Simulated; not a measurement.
# C3H6OSi: geometry optimisation

The task: find the minimum of C3H6OSi nearest to the start.

The runs use an electronic-structure code; RKS PBE0-D4/def2-SVP.

### 1 The starting structure

SMILES `CC1[SiH2]C1=O`, 11 atoms, charge 0, spin multiplicity 1.

Atoms are counted from 1 here; the program's logs count them from 0.

Bond lengths: C1–C2 1.515 Å, C1–H6 1.110 Å, C1–H7 1.108 Å, C1–H8 1.108 Å, C2–Si3 1.964 Å, C2–C4 1.477 Å, C2–H9 1.114 Å, Si3–C4 1.935 Å, Si3–H10 1.502 Å, Si3–H11 1.503 Å, C4–O5 1.207 Å. Angles: C2–C1–H6 111.4°, C2–C1–H7 110.7°, C2–C1–H8 111.1°, H6–C1–H7 107.4°, H6–C1–H8 108.1°, H7–C1–H8 108.0°, C1–C2–Si3 136.0°, C1–C2–C4 123.1°, C1–C2–H9 115.3°, Si3–C2–C4 66.7°, Si3–C2–H9 97.2°, C4–C2–H9 108.6°, C2–Si3–C4 44.5°, C2–Si3–H10 118.8°, C2–Si3–H11 112.8°, C4–Si3–H10 116.5°, C4–Si3–H11 130.1°, H10–Si3–H11 113.0° and more.

Geometry (Å):

```xyz
11

C    -0.7420   -0.1560    1.3316
C    -0.4183   -0.0338   -0.1430
Si    1.1381   -0.4002   -1.2844
C     0.1680    1.1830   -0.7413
O     0.2720    2.3523   -0.4587
H    -1.6498    0.4254    1.5965
H     0.0925    0.2326    1.9486
H    -0.9147   -1.2129    1.6165
H    -1.1954   -0.4317   -0.8356
H     2.4750   -0.6229   -0.6368
H     0.8402   -1.3928   -2.3727
```

### 2 Relaxation

input.yaml reads:

```yaml
crystal:
  periodic: [false, false, false]
  atoms:
    - { symbol: C, position_ang: [-0.742033, -0.155951, 1.331569] }
    - { symbol: C, position_ang: [-0.418256, -0.033811, -0.143048] }
    - { symbol: Si, position_ang: [1.138081, -0.400234, -1.284377] }
    - { symbol: C, position_ang: [0.167951, 1.183033, -0.741257] }
    - { symbol: O, position_ang: [0.272045, 2.35234, -0.458723] }
    - { symbol: H, position_ang: [-1.649752, 0.425354, 1.596519] }
    - { symbol: H, position_ang: [0.092475, 0.232561, 1.948553] }
    - { symbol: H, position_ang: [-0.914722, -1.212873, 1.61649] }
    - { symbol: H, position_ang: [-1.195441, -0.431739, -0.835582] }
    - { symbol: H, position_ang: [2.474998, -0.622877, -0.636826] }
    - { symbol: H, position_ang: [0.840153, -1.392803, -2.372717] }
basis:
  gaussian: { orbitals: def2-SVP }
hamiltonian:
  xc: pbe0
  dispersion: d4
output:
  forces: true
relax:
  f_tol: 0.003
  max_steps: 120
```

Command:

```sh
dft run input.yaml --threads 1 --pin off --max-ram 2560MiB --backend cpu --events-out ev --progress --plain --runs-dir out
```

The program printed:

```text
Warning: RAYON_NUM_THREADS=1 ignored (pool sized by the plan → 1); use --threads N
The last accepted step is kept in <dir> (removed where the run ends without a failure and the disk answers)
Engine: dft, x86_64-unknown-linux-gnu
Functional definition: PBE0
  parameter a = 0.25
  parameter kappa = 0.804
  parameter beta = 0.06672455060314922
  exchange = (1 - a)*pbe_x(kappa = kappa, mu = beta*pi^2/3) + a*exact_x
  correlation = pbe_c(beta = beta)
1138 factors; integrals over basis functions are off by at most 3.5e-4 eV
mean field evaluation 1: about -13108.5341 eV, gradient 5.4e1 eV
mean field evaluation 2: about -13089.1874 eV, gradient 1.0e2 eV
mean field evaluation 4: about -13115.4782 eV, gradient 9.0e0 eV
mean field evaluation 8: about -13115.6727 eV, gradient 2.7e-1 eV
mean field evaluation 16: about -13115.6729 eV, gradient 3.9e-5 eV
mean field -13115.67292310 eV, -481.9920898015 hartree, gradient 3.8e-5 eV, S^2 0.000000; 0 other end points of the search recorded, 0 dependent functions left out
the calculation of the forces begins
reference -13115.67294918 eV, -481.9920907601 hartree; 23, 23 occupied and 81, 81 virtual orbitals, 1138 factors
relax step   1: F+E_penalty+E_count = -13115.86208200 eV  Δ(F+E_penalty+E_count) = +0.000e0 eV  max|allowed force component| = 1.203e0 eV/Å  Δτ_max = 0.0000 Å  (29 SCF iters, accepted)
these checks for a lower state are left out or cut short: starts, cluster_reference, orbital_swaps, neighbouring_geometries, increment
1138 factors; integrals over basis functions are off by at most 3.4e-4 eV
mean field -13115.69943579 eV, -481.9930641249 hartree, gradient 1.3e-5 eV, S^2 0.000000; 0 other end points of the search recorded, 0 dependent functions left out
the calculation of the forces begins
reference -13115.69946179 eV, -481.9930650805 hartree; 23, 23 occupied and 81, 81 virtual orbitals, 1138 factors
relax step   2: F+E_penalty+E_count = -13115.88914949 eV  Δ(F+E_penalty+E_count) = -2.707e-2 eV  max|allowed force component| = 2.167e-1 eV/Å  Δτ_max = 0.0325 Å  (32 SCF iters, accepted)
these checks for a lower state are left out or cut short: starts, cluster_reference, orbital_swaps, neighbouring_geometries, increment
1138 factors; integrals over basis functions are off by at most 3.3e-4 eV
mean field evaluation 32: about -13115.7043 eV, gradient 1.2e-5 eV
mean field -13115.70428712 eV, -481.9932424079 hartree, gradient 1.2e-5 eV, S^2 0.000000; 0 other end points of the search recorded, 0 dependent functions left out
the calculation of the forces begins
reference -13115.70431309 eV, -481.9932433623 hartree; 23, 23 occupied and 81, 81 virtual orbitals, 1138 factors
relax step   3: F+E_penalty+E_count = -13115.89430689 eV  Δ(F+E_penalty+E_count) = -5.157e-3 eV  max|allowed force component| = 1.213e-1 eV/Å  Δτ_max = 0.0191 Å  (32 SCF iters, accepted)
these checks for a lower state are left out or cut short: starts, cluster_reference, orbital_swaps, neighbouring_geometries, increment
1138 factors; integrals over basis functions are off by at most 3.3e-4 eV
mean field -13115.70593166 eV, -481.9933028437 hartree, gradient 1.2e-5 eV, S^2 0.000000; 0 other end points of the search recorded, 0 dependent functions left out
the calculation of the forces begins
reference -13115.70595763 eV, -481.9933037982 hartree; 23, 23 occupied and 81, 81 virtual orbitals, 1138 factors
relax step   4: F+E_penalty+E_count = -13115.89597002 eV  Δ(F+E_penalty+E_count) = -1.663e-3 eV  max|allowed force component| = 8.913e-2 eV/Å  Δτ_max = 0.0171 Å  (32 SCF iters, accepted)
these checks for a lower state are left out or cut short: starts, cluster_reference, orbital_swaps, neighbouring_geometries, increment
1138 factors; integrals over basis functions are off by at most 3.3e-4 eV
mean field -13115.70730798 eV, -481.9933534227 hartree, gradient 1.4e-5 eV, S^2 0.000000; 0 other end points of the search recorded, 0 dependent functions left out
the calculation of the forces begins
reference -13115.70733398 eV, -481.9933543779 hartree; 23, 23 occupied and 81, 81 virtual orbitals, 1138 factors
relax step   5: F+E_penalty+E_count = -13115.89730918 eV  Δ(F+E_penalty+E_count) = -1.339e-3 eV  max|allowed force component| = 9.399e-2 eV/Å  Δτ_max = 0.0260 Å  (32 SCF iters, accepted)
these checks for a lower state are left out or cut short: starts, cluster_reference, orbital_swaps, neighbouring_geometries, increment
1138 factors; integrals over basis functions are off by at most 3.3e-4 eV
mean field -13115.70725694 eV, -481.9933515469 hartree, gradient 1.3e-5 eV, S^2 0.000000; 0 other end points of the search recorded, 0 dependent functions left out
the calculation of the forces begins
reference -13115.70728294 eV, -481.9933525025 hartree; 23, 23 occupied and 81, 81 virtual orbitals, 1138 factors
relax step   6: F+E_penalty+E_count = -13115.89727774 eV  Δ(F+E_penalty+E_count) = +3.144e-5 eV  max|allowed force component| = 6.844e-2 eV/Å  Δτ_max = 0.0123 Å  (31 SCF iters, rejected (line search))
these checks for a lower state are left out or cut short: starts, cluster_reference, orbital_swaps, neighbouring_geometries, increment
1138 factors; integrals over basis functions are off by at most 3.3e-4 eV
mean field -13115.70763380 eV, -481.9933653961 hartree, gradient 1.8e-5 eV, S^2 0.000000; 0 other end points of the search recorded, 0 dependent functions left out
the calculation of the forces begins
reference -13115.70765980 eV, -481.9933663516 hartree; 23, 23 occupied and 81, 81 virtual orbitals, 1138 factors
relax step   7: F+E_penalty+E_count = -13115.89758873 eV  Δ(F+E_penalty+E_count) = -2.796e-4 eV  max|allowed force component| = 6.455e-3 eV/Å  Δτ_max = 0.0061 Å  (27 SCF iters, accepted)
these checks for a lower state are left out or cut short: starts, cluster_reference, orbital_swaps, neighbouring_geometries, increment
1138 factors; integrals over basis functions are off by at most 3.3e-4 eV
mean field evaluation 64: about -13115.7077 eV, gradient 1.1e-4 eV
mean field -13115.70768457 eV, -481.9933672620 hartree, gradient 1.3e-5 eV, S^2 0.000000; 0 other end points of the search recorded, 0 dependent functions left out
the calculation of the forces begins
reference -13115.70771059 eV, -481.9933682183 hartree; 23, 23 occupied and 81, 81 virtual orbitals, 1138 factors
relax step   8: F+E_penalty+E_count = -13115.89768941 eV  Δ(F+E_penalty+E_count) = -1.007e-4 eV  max|allowed force component| = 1.419e-2 eV/Å  Δτ_max = 0.0193 Å  (33 SCF iters, accepted)
these checks for a lower state are left out or cut short: starts, cluster_reference, orbital_swaps, neighbouring_geometries, increment
1138 factors; integrals over basis functions are off by at most 3.3e-4 eV
mean field -13115.70771782 eV, -481.9933684839 hartree, gradient 1.3e-5 eV, S^2 0.000000; 0 other end points of the search recorded, 0 dependent functions left out
the calculation of the forces begins
reference -13115.70774384 eV, -481.9933694400 hartree; 23, 23 occupied and 81, 81 virtual orbitals, 1138 factors
relax step   9: F+E_penalty+E_count = -13115.89774607 eV  Δ(F+E_penalty+E_count) = -5.666e-5 eV  max|allowed force component| = 6.526e-3 eV/Å  Δτ_max = 0.0041 Å  (26 SCF iters, accepted)
these checks for a lower state are left out or cut short: starts, cluster_reference, orbital_swaps, neighbouring_geometries, increment
1138 factors; integrals over basis functions are off by at most 3.3e-4 eV
mean field -13115.70773280 eV, -481.9933690344 hartree, gradient 7.4e-5 eV, S^2 0.000000; 0 other end points of the search recorded, 0 dependent functions left out
the calculation of the forces begins
reference -13115.70775882 eV, -481.9933699906 hartree; 23, 23 occupied and 81, 81 virtual orbitals, 1138 factors
relax step  10: F+E_penalty+E_count = -13115.89775486 eV  Δ(F+E_penalty+E_count) = -8.788e-6 eV  max|allowed force component| = 1.967e-3 eV/Å  Δτ_max = 0.0014 Å  (23 SCF iters, accepted)
these checks for a lower state are left out or cut short: starts, cluster_reference, orbital_swaps, neighbouring_geometries, increment
1138 factors; integrals over basis functions are off by at most 3.3e-4 eV
mean field -13115.70772750 eV, -481.9933688398 hartree, gradient 2.6e-5 eV, S^2 0.000000; 0 other end points of the search recorded, 0 dependent functions left out
the calculation of the forces begins
reference -13115.70775353 eV, -481.9933697960 hartree; 23, 23 occupied and 81, 81 virtual orbitals, 1138 factors
relax step  11: F+E_penalty+E_count = -13115.89775770 eV  Δ(F+E_penalty+E_count) = -2.839e-6 eV  max|allowed force component| = 1.345e-3 eV/Å  Δτ_max = 0.0017 Å  (21 SCF iters, accepted)
1138 factors; integrals over basis functions are off by at most 3.3e-4 eV
mean field evaluation 96: about -13115.7077 eV, gradient 3.7e-4 eV
mean field -13115.70772750 eV, -481.9933688398 hartree, gradient 2.6e-5 eV, S^2 0.000000; 1 other end points of the search recorded, 0 dependent functions left out
the calculation of the forces begins
reference -13115.70775353 eV, -481.9933697960 hartree; 23, 23 occupied and 81, 81 virtual orbitals, 1138 factors
Total energy: -13115.89778372 eV, -482.0003532769 hartree
Atom 0 at    -0.731659    -0.159088     1.331850 Å, force     0.000428     0.000209    -0.000655 eV/Å
Atom 1 at    -0.414338    -0.054712    -0.138704 Å, force     0.000241     0.000910    -0.000722 eV/Å
Atom 2 at     1.130725    -0.422054    -1.236324 Å, force    -0.000172     0.000365     0.000206 eV/Å
Atom 3 at     0.186215     1.156222    -0.746149 Å, force    -0.000003    -0.001345     0.000597 eV/Å
Atom 4 at     0.215275     2.328745    -0.517617 Å, force    -0.000486     0.000552     0.000252 eV/Å
Atom 5 at    -1.608966     0.453267     1.593728 Å, force    -0.000021     0.000493    -0.000048 eV/Å
Atom 6 at     0.113142     0.198192     1.939467 Å, force     0.000207    -0.000216     0.000288 eV/Å
Atom 7 at    -0.939926    -1.200028     1.620338 Å, force    -0.000286    -0.000235    -0.000039 eV/Å
Atom 8 at    -1.215137    -0.411413    -0.814981 Å, force    -0.000203    -0.000389     0.000162 eV/Å
Atom 9 at     2.462848    -0.638673    -0.607074 Å, force     0.000581    -0.000006     0.000200 eV/Å
Atom 10 at     0.867320    -1.307457    -2.403932 Å, force    -0.000286    -0.000338    -0.000241 eV/Å
Dipole moment:    -0.073627    -0.582663     0.032609 e Å
```

Wall time 75 s (1 thread of AMD EPYC 7R43 (Zen 3), shared host); peak memory 0.23 GiB.

Step by step:

```csv
step,energy from step 1 (eV),largest force component (eV/Å)
1,0.0000,1.2031
2,-0.0271,0.2167
3,-0.0322,0.1213
4,-0.0339,0.0891
5,-0.0352,0.0940
6,-0.0352,0.0684
7,-0.0355,0.0065
8,-0.0356,0.0142
9,-0.0357,0.0065
10,-0.0357,0.0020
11,-0.0357,0.0013
```

Bond lengths before and after, largest changes first:

```csv
bond,before (Å),after (Å),change (Å)
C2–Si3,1.964,1.931,-0.034
Si3–C4,1.935,1.904,-0.031
Si3–H11,1.503,1.489,-0.014
Si3–H10,1.502,1.489,-0.013
C4–O5,1.207,1.195,-0.013
C1–H6,1.110,1.101,-0.009
C1–H8,1.108,1.100,-0.008
C1–H7,1.108,1.100,-0.008
```

### 3 Outcome

```
             quantity      value
        energy gained  0.0357 eV
root mean square move    0.051 Å
        dipole moment     2.83 D
```

What this shows: Bond lengths: C1–C2 1.508 Å, C1–H6 1.101 Å, C1–H7 1.100 Å, C1–H8 1.100 Å, C2–Si3 1.931 Å, C2–C4 1.482 Å, C2–H9 1.107 Å, Si3–C4 1.904 Å, Si3–H10 1.489 Å, Si3–H11 1.489 Å, C4–O5 1.195 Å. Angles: C2–C1–H6 111.2°, C2–C1–H7 110.8°, C2–C1–H8 111.2°, H6–C1–H7 107.4°, H6–C1–H8 108.2°, H7–C1–H8 107.9°, C1–C2–Si3 135.2°, C1–C2–C4 122.8°, C1–C2–H9 114.9°, Si3–C2–C4 66.3°, Si3–C2–H9 99.8°, C4–C2–H9 107.8°, C2–Si3–C4 45.5°, C2–Si3–H10 120.2°, C2–Si3–H11 114.7°, C4–Si3–H10 117.1°, C4–Si3–H11 127.4°, H10–Si3–H11 113.8° and more. No frequencies were computed here.
